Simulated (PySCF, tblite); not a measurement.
# C₄H₉BrO₂Si: geometry, infrared bands and NMR shifts

Wanted: the infrared bands and NMR shifts of C₄H₉BrO₂Si (`[SiH3]COCO/C=C/Br`), by calculation.

Computed with tblite 0.8.0 and PySCF 2.14.0, with density-fitted response routines of our own, on a single molecule in the gas phase. Atoms are numbered from 0 throughout.

### 1 The molecule as given

17 atoms, charge 0, multiplicity 1; geometry from: force field or distance geometry start.

Bonds of the start (Å): Si0–C1 1.88, C1–O2 1.39, O2–C3 1.40, C3–O4 1.39, O4–C5 1.38, C5–C6 1.32, C6–Br7 1.93, Si0–H8 1.48, Si0–H9 1.48, Si0–H10 1.49, C1–H11 1.11, C1–H12 1.10, C3–H13 1.11, C3–H14 1.12, C5–H15 1.09, C6–H16 1.09.

### 2 Geometry optimisation with GFN2-xTB

The job: settings as JSON, then the geometry in Å.

```
{"job": {"kind": "relax", "xc": "GFN2-xTB", "basis": "xTB"}, "charge": 0, "multiplicity": 1}
Si    -3.248800     0.339100     0.617100
C     -1.525900     0.115200    -0.098700
O     -0.780900    -0.829700     0.604900
C      0.484800    -0.935800     0.011800
O      1.050900     0.327300     0.129900
C      2.296700     0.726800    -0.309900
C      3.319600    -0.093600    -0.491800
Br     5.026800     0.574800    -1.087300
H     -4.047000    -0.896400     0.491600
H     -3.168100     0.772200     2.024800
H     -3.849300     1.460500    -0.149500
H     -0.986300     1.081800    -0.107800
H     -1.702000    -0.292800    -1.108100
H      0.424100    -1.352100    -1.010400
H      1.064600    -1.622100     0.674700
H      2.436200     1.792300    -0.492400
H      3.197400    -1.155500    -0.292000
```

Command:

```console
$ OMP_NUM_THREADS=1 python probes_run.py task.json out
```

This one command runs all jobs of the session in turn.

Standard output:

```text
step      E/eV     max force
  0    -735.82316    2.159
  1    -735.97221    0.735
  2    -736.04759    0.641
  3    -736.09444    0.584
  4    -736.12406    0.371
  5    -736.14286    0.360
  6    -736.15449    0.319
  7    -736.16266    0.277
  8    -736.17029    0.198
  9    -736.17785    0.262
 10    -736.18568    0.306
 11    -736.19179    0.206
 12    -736.19676    0.199
 13    -736.20223    0.208
 14    -736.21021    0.308
 15    -736.22073    0.344
 16    -736.23002    0.258
 17    -736.23557    0.187
 18    -736.23922    0.183
 19    -736.24278    0.173
 20    -736.24769    0.212
 21    -736.25399    0.211
 22    -736.26107    0.242
 23    -736.26799    0.255
 24    -736.27416    0.213
 25    -736.27918    0.184
 26    -736.28283    0.167
 27    -736.28543    0.133
 28    -736.28749    0.104
 29    -736.28975    0.124
 30    -736.29268    0.151
 31    -736.29618    0.133
 32    -736.29982    0.135
 33    -736.30281    0.135
 34    -736.30474    0.102
 35    -736.30598    0.070
 36    -736.30688    0.060
 37    -736.30755    0.067
 38    -736.30806    0.058
 39    -736.30844    0.048
 40    -736.30873    0.040
 41    -736.30899    0.037
 42    -736.30924    0.039
 43    -736.30949    0.039
 44    -736.30976    0.050
 45    -736.31009    0.047
 46    -736.31060    0.053
 47    -736.31117    0.051
 48    -736.31169    0.053
 49    -736.31213    0.063
 50    -736.31255    0.059
 51    -736.31301    0.058
 52    -736.31349    0.058
 53    -736.31394    0.057
 54    -736.31434    0.065
 55    -736.31466    0.049
 56    -736.31488    0.034
 57    -736.31506    0.036
 58    -736.31524    0.041
 59    -736.31544    0.035
 60    -736.31562    0.028
 61    -736.31577    0.033
 62    -736.31592    0.034
 63    -736.31610    0.041
 64    -736.31632    0.046
 65    -736.31651    0.030
 66    -736.31666    0.030
 67    -736.31681    0.030
 68    -736.31701    0.050
 69    -736.31729    0.056
 70    -736.31760    0.042
 71    -736.31790    0.043
 72    -736.31820    0.041
 73    -736.31850    0.062
 74    -736.31877    0.050
 75    -736.31896    0.035
 76    -736.31909    0.032
 77    -736.31922    0.028
 78    -736.31938    0.030
 79    -736.31957    0.039
 80    -736.31975    0.040
 81    -736.31990    0.030
 82    -736.32006    0.038
 83    -736.32025    0.040
 84    -736.32045    0.034
 85    -736.32063    0.032
 86    -736.32077    0.027
 87    -736.32088    0.026
 88    -736.32098    0.025
 89    -736.32110    0.026
 90    -736.32120    0.026
 91    -736.32126    0.019
 92    -736.32132    0.017
 93    -736.32138    0.019
 94    -736.32147    0.024
 95    -736.32156    0.024
 96    -736.32162    0.015
 97    -736.32164    0.010
 98    -736.32166    0.010
 99    -736.32168    0.012
100    -736.32170    0.011
101    -736.32172    0.009
```

Relaxation path: (not every step is listed)

```csv
step,energy from step 0 (eV),largest force (eV/Å)
0,0.0000,2.1592
1,-0.1490,0.7348
2,-0.2244,0.6406
3,-0.2713,0.5837
4,-0.3009,0.3707
5,-0.3197,0.3603
6,-0.3313,0.3188
7,-0.3395,0.2771
8,-0.3471,0.1976
16,-0.4069,0.2577
24,-0.4510,0.2131
32,-0.4767,0.1347
40,-0.4856,0.0397
48,-0.4885,0.0530
56,-0.4917,0.0338
64,-0.4932,0.0456
72,-0.4950,0.0412
80,-0.4966,0.0398
88,-0.4978,0.0254
96,-0.4985,0.0153
97,-0.4985,0.0097
98,-0.4985,0.0105
99,-0.4985,0.0124
100,-0.4985,0.0112
101,-0.4986,0.0094
```

Close pairs (by a distance rule), those that changed most:

```csv
bond,before (Å),after (Å),change (Å)
C6–Br7,1.928,1.888,-0.040
O4–C5,1.380,1.343,-0.037
C1–O2,1.394,1.427,+0.033
O2–C3,1.402,1.369,-0.033
C3–O4,1.389,1.417,+0.028
Si0–C1,1.879,1.906,+0.027
Si0–H10,1.485,1.466,-0.019
C3–H14,1.117,1.099,-0.017
```

The end geometry stands in the next job.

### 3 Harmonic vibrations with GFN2-xTB

The job: settings as JSON, then the geometry in Å.

```
{"job": {"kind": "ir", "xc": "GFN2-xTB", "basis": "xTB"}, "charge": 0, "multiplicity": 1}
Si    -3.318484     0.202808     0.647416
C     -1.637301     0.223367    -0.251218
O     -0.759271    -0.539476     0.576113
C      0.522522    -0.638746     0.105522
O      1.159494     0.625868     0.170813
C      2.456474     0.698974    -0.170632
C      3.241592    -0.283204    -0.596782
Br     5.047932     0.065807    -1.020458
H     -3.752285    -1.186668     0.775139
H     -3.150648     0.827426     1.956349
H     -4.262485     0.962279    -0.177893
H     -1.246909     1.237815    -0.374072
H     -1.683224    -0.231661    -1.249039
H      0.546830    -0.996618    -0.944253
H      1.046128    -1.355446     0.754237
H      2.823912     1.710666    -0.059496
H      2.958724    -1.311161    -0.734970
```

Standard output:

```text
mode    cm-1     km/mol
  1      25.3      0.51
  2      35.0      0.35
  3      85.3      0.42
  4     113.0      1.24
  5     134.6      2.72
  6     146.5      1.90
  7     178.4      4.03
  8     237.1      9.79
  9     292.8      5.87
 10     336.5      9.41
 11     413.3      8.93
 12     516.9     32.18
 13     548.8     64.88
 14     580.1     14.31
 15     649.1      9.76
 16     752.0     88.60
 17     760.0     51.55
 18     771.5    155.63
 19     781.2      5.04
 20     788.4    423.09
 21     804.5    130.31
 22     954.1     24.13
 23     970.5     64.79
 24     984.4     51.09
 25    1098.0     32.30
 26    1120.6    313.43
 27    1169.8    191.12
 28    1194.6     42.66
 29    1198.4     12.47
 30    1239.7      8.83
 31    1275.6      6.39
 32    1301.6      4.06
 33    1347.4     28.65
 34    1457.9      1.42
 35    1482.5      4.54
 36    1673.6    132.02
 37    2251.3    302.62
 38    2289.6    262.39
 39    2300.1    233.88
 40    2776.0     63.98
 41    2880.1     63.60
 42    2903.3     28.17
 43    2933.7     37.62
 44    3069.8     14.62
 45    3123.8     20.68
```

Which atoms move in the most intense modes:

```csv
cm⁻¹,km/mol,atoms
772,155.6,"H8 47 %, H9 46 %"
788,423.1,"H10 29 %, Si0 23 %, H8 14 %, H9 13 %"
1121,313.4,"O2 42 %, C3 35 %"
1170,191.1,"O4 38 %, C5 26 %, C6 12 %"
1674,132.0,"C5 57 %, C6 37 %"
2251,302.6,H10 97 %
2290,262.4,H8 96 %
2300,233.9,H9 97 %
```

### 4 Shielding tensors: PBE0/pcSseg-1

The job, as its differences from that of step 3:

```diff
@@ -1,2 +1,2 @@
-{"job": {"kind": "ir", "xc": "GFN2-xTB", "basis": "xTB"}, "charge": 0, "multiplicity": 1}
+{"job": {"kind": "nmr", "xc": "PBE0", "basis": "pcSseg-1"}, "charge": 0, "multiplicity": 1}
 Si    -3.318484     0.202808     0.647416
```

Level: GIAO PBE0/pcSseg-1 NMR shielding, non-relativistic, gas phase.

Standard output:

```text
coarse grid: 67072 points
cycle   1  E = -3170.6963279052  dE = -2.149e-01  |g| = 9.516e-01  |ddm| = 3.747e+00
cycle   2  E = -3170.6090549001  dE =  8.727e-02  |g| = 1.035e+00  |ddm| = 1.158e+00
cycle   3  E = -3170.7713091651  dE = -1.623e-01  |g| = 2.724e-01  |ddm| = 9.061e-01
cycle   4  E = -3170.7833475475  dE = -1.204e-02  |g| = 8.207e-02  |ddm| = 2.246e-01
cycle   5  E = -3170.7845870928  dE = -1.240e-03  |g| = 2.788e-02  |ddm| = 7.944e-02
cycle   6  E = -3170.7847513655  dE = -1.643e-04  |g| = 5.216e-03  |ddm| = 2.267e-02
cycle   7  E = -3170.7847554097  dE = -4.044e-06  |g| = 1.655e-03  |ddm| = 4.973e-03
final grid: 140600 points
cycle   8  E = -3170.7847273450  dE =  5.708e-07  |g| = 2.390e-03  |ddm| = 3.650e-03
cycle   9  E = -3170.7847259276  dE =  1.417e-06  |g| = 3.563e-03  |ddm| = 4.665e-03
cycle  10  E = -3170.7847285951  dE = -2.668e-06  |g| = 2.025e-04  |ddm| = 2.715e-03
cycle  11  E = -3170.7847286032  dE = -8.100e-09  |g| = 2.944e-05  |ddm| = 1.489e-04
cycle  12  E = -3170.7847286034  dE = -1.278e-10  |g| = 4.409e-06  |ddm| = 2.114e-05
converged SCF energy = -3170.7847286034

GIAO shielding tensors (ppm)
atom      isotropic    diamagn.    paramagn.     s11        s22        s33       span
  0 Si     422.386     879.027    -456.641    392.810    415.571    458.778     65.968
  1 C      127.939     251.421    -123.482     85.718    109.782    188.318    102.599
  2 O      283.153     397.750    -114.597    240.160    299.704    309.595     69.435
  3 C       87.478     245.522    -158.044     66.255     83.050    113.128     46.873
  4 O      172.207     401.930    -229.722     81.756    192.623    242.244    160.488
  5 C       31.144     244.612    -213.468    -70.545     67.526     96.451    166.996
  6 C       89.155     254.362    -165.207     19.678    107.909    139.879    120.200
  7 Br    2244.763    3119.078    -874.315   1802.440   1954.384   2977.465   1175.025
  8 H       27.690      28.177      -0.487     24.239     26.122     32.709      8.470
  9 H       27.675      28.378      -0.702     24.184     26.373     32.470      8.285
 10 H       27.839      27.545       0.294     24.738     25.518     33.262      8.523
 11 H       27.532      32.516      -4.984     22.315     28.552     31.729      9.413
 12 H       28.505      31.807      -3.301     24.892     27.560     33.064      8.172
 13 H       26.913      33.368      -6.455     22.134     28.874     29.730      7.596
 14 H       26.445      31.720      -5.274     21.265     27.948     30.122      8.857
 15 H       24.802      28.763      -3.960     19.944     24.428     30.035     10.091
 16 H       26.909      30.864      -3.955     20.286     28.487     31.955     11.669
```

Wall time 93 s (1 thread of Arm Neoverse N1, shared host); peak memory 1.1 GiB.

The references, computed at this level on geometries of the same kind, shield at (ppm): 1H TMS 31.72, 13C TMS 186.9, 29Si TMS 349.2, 17O H2O 336.1, 79Br HBr 2622. Their shielding less the atom's gives the shift. The references are single molecules in the gas phase, so shifts against H2O, NH3, PH3, H3PO4 or CFCl3 are not on the usual liquid scales and can be off by tens of ppm. Atoms listed in one row are averaged.

```csv
atoms,environment,σ (ppm),δ (ppm),δ scaled to CDCl3
C5,alkene carbon bearing oxygen,31.1,155.8,150.1
C3,sp3 carbon bearing two oxygens,87.5,99.4,95.1
C6,β carbon of an enol-ether or enamine type C=C,89.2,97.8,78.7
C1,sp3 CH2 bonded to O and Si,127.9,59.0,55.7
H15,hydrogen on an alkene carbon bearing oxygen,24.80,6.91,6.62
"H13, H14",hydrogen on an sp3 carbon bearing two oxygens,26.68,5.04,4.86
H16,hydrogen on a β carbon of an enol-ether or enamine type C=C,26.91,4.81,4.64
"H8, H9, H10",hydrogen on a silicon bonded to C,27.73,3.98,–
"H11, H12",hydrogen on an sp3 CH2 bonded to O and Si,28.02,3.70,3.59
Si0,"silicon bonded to C, 3 H",422.4,-73.2,–
O4,ether oxygen,172.2,163.9,–
O2,ether oxygen,283.2,52.9,–
Br7,bromine bonded to C,2245,377,–
```

The scaled column applies a straight-line fit of computed shieldings to shifts measured in CDCl3, with any fitted terms for Cl, Br or S neighbours (root-mean-square error 0.16 ppm for H, 1.9 ppm for C).

Charges from the same density, by scheme (e):

```csv
atoms,Mulliken,IAO,Hirshfeld,ESP fit
Si0,0.53,0.63,0.32,0.37
C1,-0.25,-0.34,-0.09,-0.05
O2,-0.51,-0.37,-0.13,-0.39
C3,0.31,0.14,0.08,0.28
O4,-0.46,-0.33,-0.10,-0.25
C5,0.24,0.06,0.02,0.16
C6,-0.27,-0.34,-0.10,-0.49
Br7,-0.11,0.01,-0.03,-0.03
```

Mayer bond orders: Si0–C1 0.90, C1–O2 0.86, O2–C3 1.02, C3–O4 0.85, O4–C5 1.07, C5–C6 1.74, C6–Br7 1.02.

The fields below are evaluated on a grid from the run's orbitals.

Frontier orbitals at PBE0/pcSseg-1, with the share of their density that lies nearest to each atom:

```csv
orbital,energy (eV),lies on
HOMO,-6.71,Br7 34 %; C6 24 %; O4 17 %
LUMO,0.22,Br7 46 %; C6 27 %
```

ELF in a plane through or near 7 of the atoms.

Ten even steps from ' ' (0.00) to '@' (1.00):
```
                                                        
                                                        
                                                        
                                                        
                ::                    **@@%%::          
        ..    ==@@==  ....    ::..    @@@@@@%%          
      ==++::  ##@@%%  --==::..**++  ..@@@@@@@@..        
    --**##++  ##@@%%  ==**--==%%**  ..@@@@@@%%..        
    ==%%%%##--**%%++  --..::####**..--++%%@@++          
    ==%%==--**----==  --::--##**##++**--::--::          
    ==##::--**++##**++####::..====######**--==          
    --##====++::**%%**==++==  ..++++**    **++..        
    ::##%%%%==  **====##@@**  --##--::::--++==..        
    ..++####::  @@@@==--##==  ==##..  ..::::..          
      ::++++  ::@@@@++  --..  ::==                      
        ....  ::@@@@==                                  
                ----                                    
                                                        
                                                        
                                                        
```
The map spans 15.5 Å across and 8.8 Å up, centred on the molecule. Atoms in the plane (x, y in Å): Si0 (3.4, -0.1), C3 (-0.5, 0.6), O4 (-1.1, -0.7), C5 (-2.4, -0.8), C6 (-3.3, 0.2), H8 (3.8, 1.3), H15 (-2.7, -1.8).

log10 of the density (e/Å³) in the same plane.

Values, 10 rows by 14 columns:
```
-4.0 -4.0 -4.0 -4.0 -4.0 -4.0 -4.0 -4.0 -4.0 -4.0 -4.0 -4.0 -4.0 -4.0
-4.0 -4.0 -4.0 -4.0 -4.0 -4.0 -4.0 -4.0 -4.0 -3.8 -3.3 -3.7 -4.0 -4.0
-4.0 -4.0 -3.2 -2.9 -2.2 -2.6 -2.1 -2.4 -2.7 -2.5 -1.7 -2.4 -3.7 -4.0
-4.0 -2.4 -1.6 -1.6 -0.5 -1.5 -0.5 -0.9 -1.1 -1.5 -0.2 -1.5 -3.2 -4.0
-3.4 -1.5 -0.3 -0.5  0.1 -1.1  0.5  0.2  0.1 -0.7 -0.1 -1.2 -3.0 -4.0
-3.1 -1.2  0.7 -0.1  0.3  0.0  0.5 -0.6 -0.1 -0.2  1.1 -1.1 -2.8 -4.0
-3.5 -1.6 -0.3 -0.8 -0.1  0.1  0.3 -1.2 -0.7 -0.9 -0.7 -1.4 -2.9 -4.0
-4.0 -2.5 -1.6 -1.8 -0.4 -0.9 -1.4 -2.1 -1.7 -2.1 -1.8 -2.3 -3.4 -4.0
-4.0 -4.0 -3.5 -3.3 -2.2 -2.5 -3.7 -3.9 -3.5 -3.5 -3.3 -3.6 -4.0 -4.0
-4.0 -4.0 -4.0 -4.0 -3.9 -4.0 -4.0 -4.0 -4.0 -4.0 -4.0 -4.0 -4.0 -4.0
```
The map spans 15.5 Å across and 8.8 Å up, centred on the molecule. Atoms in the plane (x, y in Å): Si0 (3.4, -0.1), C3 (-0.5, 0.6), O4 (-1.1, -0.7), C5 (-2.4, -0.8), C6 (-3.3, 0.2), H8 (3.8, 1.3), H15 (-2.7, -1.8).

On the surface of density 0.002 e/bohr³ the electrostatic potential runs from -0.96 V near O2 to 1.31 V near H16.

### 5 Results

| quantity | value |
| --- | --- |
| strongest single infrared mode (GFN2-xTB) | 788 cm⁻¹, 423 km/mol |
| zero-point energy (GFN2-xTB) | 74.3 kcal/mol |
| 13C shifts against TMS (PBE0/pcSseg-1) | 155.8, 99.4, 97.8, 59.0 ppm |
| 1H shifts against TMS (PBE0/pcSseg-1, means over atoms taken as alike) | 6.91, 5.04, 4.81, 3.98, 3.70 ppm |
| 29Si shifts against TMS (PBE0/pcSseg-1) | -73.2 ppm |
| 17O shifts against H2O (PBE0/pcSseg-1) | 163.9, 52.9 ppm |
| 79Br shifts against HBr (PBE0/pcSseg-1) | 377 ppm |
| surface potential, least and greatest | -0.96 V and 1.31 V |

**Reading.** The optimisation took 101 steps and gained 0.499 eV; among the close pairs (by a distance rule), C6–Br7 changed most, from 1.928 to 1.888 Å. All 45 modes are real, so the xTB geometry is a minimum. The strongest single mode, at 788 cm⁻¹, is carried by H10, Si0, H8, H9. GFN2-xTB is a fitted tight-binding method: band positions and strengths are rough. Its intensities can rank the bands wrongly. C6 stands next to heavy halogen, whose spin-orbit shielding this run leaves out, so the computed shift lies too far downfield, most of all for carbon beside Br or I. C5 (alkene carbon bearing oxygen) lies farthest downfield among carbon, at 155.8 ppm; an sp2 carbon further deshielded by the attached heteroatom. The most deshielded hydrogen is H15 (hydrogen on an alkene carbon bearing oxygen), at 6.91 ppm: olefinic region. At PBE0/pcSseg-1: Shielding is most anisotropic at Br7 (span 1175 ppm, paramagnetic term -874 ppm). Spin-orbit coupling is left out, which matters for shieldings and couplings at and beside the heavy atoms.
